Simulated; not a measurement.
# Na18AsP5: the cost of one run

Computed with an electronic-structure code (DFT, PBE, plane-wave PAW, default files, scalar-relativistic, as far as a step names no other, unless a step's input says otherwise).

**1. The structure to begin with**

Symmetry: P-62m, No. 189, hexagonal system. Conventional cell: a = 8.626 Å, b = 8.626 Å, c = 8.797 Å, α = 90.00°, β = 90.00°, γ = 120.00°. Na (site symmetry m2m) is surrounded by 2 P at 2.88 Å and 1 As at 2.88 Å and 6 Na at 3.23 Å. Na (site symmetry m2m) is surrounded by 3 P at 2.88 Å and 6 Na at 3.23 Å. Na (site symmetry 3m) is surrounded by 1 As at 2.93 Å and 7 Na at 2.94 to 3.23 Å and 3 P at 3.23 Å. Around Na (site symmetry 3) lie 4 P at 2.93 to 3.23 Å and 7 Na at 2.94 to 3.23 Å. Na (site symmetry m) has 3 P at 2.93 to 3.23 Å and 7 Na at 2.94 to 3.23 Å and 1 As at 3.23 Å as nearest neighbours. As (site symmetry -62m) is surrounded by 11 Na at 2.88 to 3.23 Å. P (site symmetry -6) has 11 Na at 2.88 to 3.23 Å as nearest neighbours. Around P (site symmetry m2m) lie 11 Na at 2.88 to 3.23 Å.

As a file:

```
CELL_PARAMETERS angstrom
7.47000 4.31281 0.00000
-7.47000 4.31281 0.00000
0.00000 0.00000 8.79700
ATOMIC_POSITIONS crystal
Na 0.00000 0.00000 0.25000
Na 0.33333 0.66667 0.25000
Na 0.66667 0.33333 0.25000
Na 0.00000 0.00000 0.75000
Na 0.33333 0.66667 0.75000
Na 0.66667 0.33333 0.75000
Na 0.33333 0.33333 0.58300
Na 0.66667 0.00000 0.58300
Na 0.00000 0.66667 0.58300
Na 0.33333 0.00000 0.08300
Na 0.66667 0.66667 0.08300
Na 0.00000 0.33333 0.08300
Na 0.33333 0.33333 0.91700
Na 0.66667 0.00000 0.91700
Na 0.00000 0.66667 0.91700
Na 0.33333 0.00000 0.41700
Na 0.66667 0.66667 0.41700
Na 0.00000 0.33333 0.41700
As 0.33333 0.33333 0.25000
P 0.66667 0.00000 0.25000
P 0.00000 0.66667 0.25000
P 0.33333 0.00000 0.75000
P 0.66667 0.66667 0.75000
P 0.00000 0.33333 0.75000
```

Atom 19 of the input is the impurity.

**2. Gradients at the starting positions**

File input.yaml:

```yaml
crystal:
  lattice:
    - [7.4700022662, 4.3128078193, 0.0]
    - [-7.4700022662, 4.3128078193, 0.0]
    - [0.0, 0.0, 8.797]
  atoms:
    - { symbol: Na, position: [0.0, 0.0, 0.25] }
    - { symbol: Na, position: [0.3333333333, 0.6666666667, 0.25] }
    - { symbol: Na, position: [0.6666666667, 0.3333333333, 0.25] }
    - { symbol: Na, position: [0.0, 0.0, 0.75] }
    - { symbol: Na, position: [0.3333333333, 0.6666666667, 0.75] }
    - { symbol: Na, position: [0.6666666667, 0.3333333333, 0.75] }
    - { symbol: Na, position: [0.3333333333, 0.3333333334, 0.583] }
    - { symbol: Na, position: [0.6666666667, 0.0, 0.583] }
    - { symbol: Na, position: [0.0, 0.6666666667, 0.583] }
    - { symbol: Na, position: [0.3333333333, 1.0, 0.083] }
    - { symbol: Na, position: [0.6666666667, 0.6666666666, 0.083] }
    - { symbol: Na, position: [0.0, 0.3333333333, 0.083] }
    - { symbol: Na, position: [0.3333333333, 0.3333333334, 0.917] }
    - { symbol: Na, position: [0.6666666667, 0.0, 0.917] }
    - { symbol: Na, position: [0.0, 0.6666666667, 0.917] }
    - { symbol: Na, position: [0.3333333333, 1.0, 0.417] }
    - { symbol: Na, position: [0.6666666667, 0.6666666666, 0.417] }
    - { symbol: Na, position: [0.0, 0.3333333333, 0.417] }
    - { symbol: As, position: [0.3333333333, 0.3333333334, 0.25] }
    - { symbol: P, position: [0.6666666667, 0.0, 0.25] }
    - { symbol: P, position: [0.0, 0.6666666667, 0.25] }
    - { symbol: P, position: [0.3333333333, 1.0, 0.75] }
    - { symbol: P, position: [0.6666666667, 0.6666666666, 0.75] }
    - { symbol: P, position: [0.0, 0.3333333333, 0.75] }
kpoints:
  mp_grid: { grid: [3, 3, 2] }
scf:
  occupations: { method: fermi_dirac, width: 0.01 }
hamiltonian:
  xc: pbe
  pseudopotentials: { kind: paw }
output:
  forces: true
  stress: true
  populations: true
  efg:
    quadrupole_moments_barn: { Na: 0.104, As: 0.311 }
    contact_densities: true
  write_density: true
  write_potential: true
  elf: true
  volumetric_format: npy
```

The run is started by

```sh
$ dft run input.yaml --threads 1 --pin off --max-ram 3072MiB --backend cpu --events-out ev --progress --plain --runs-dir out
```

**Question.** How long does this run take on 1 thread of Intel Xeon at 2.50GHz (Skylake/Cascade Lake), shared host, and how much memory does it need?

About 93 s, with a peak of 0.95 GiB.
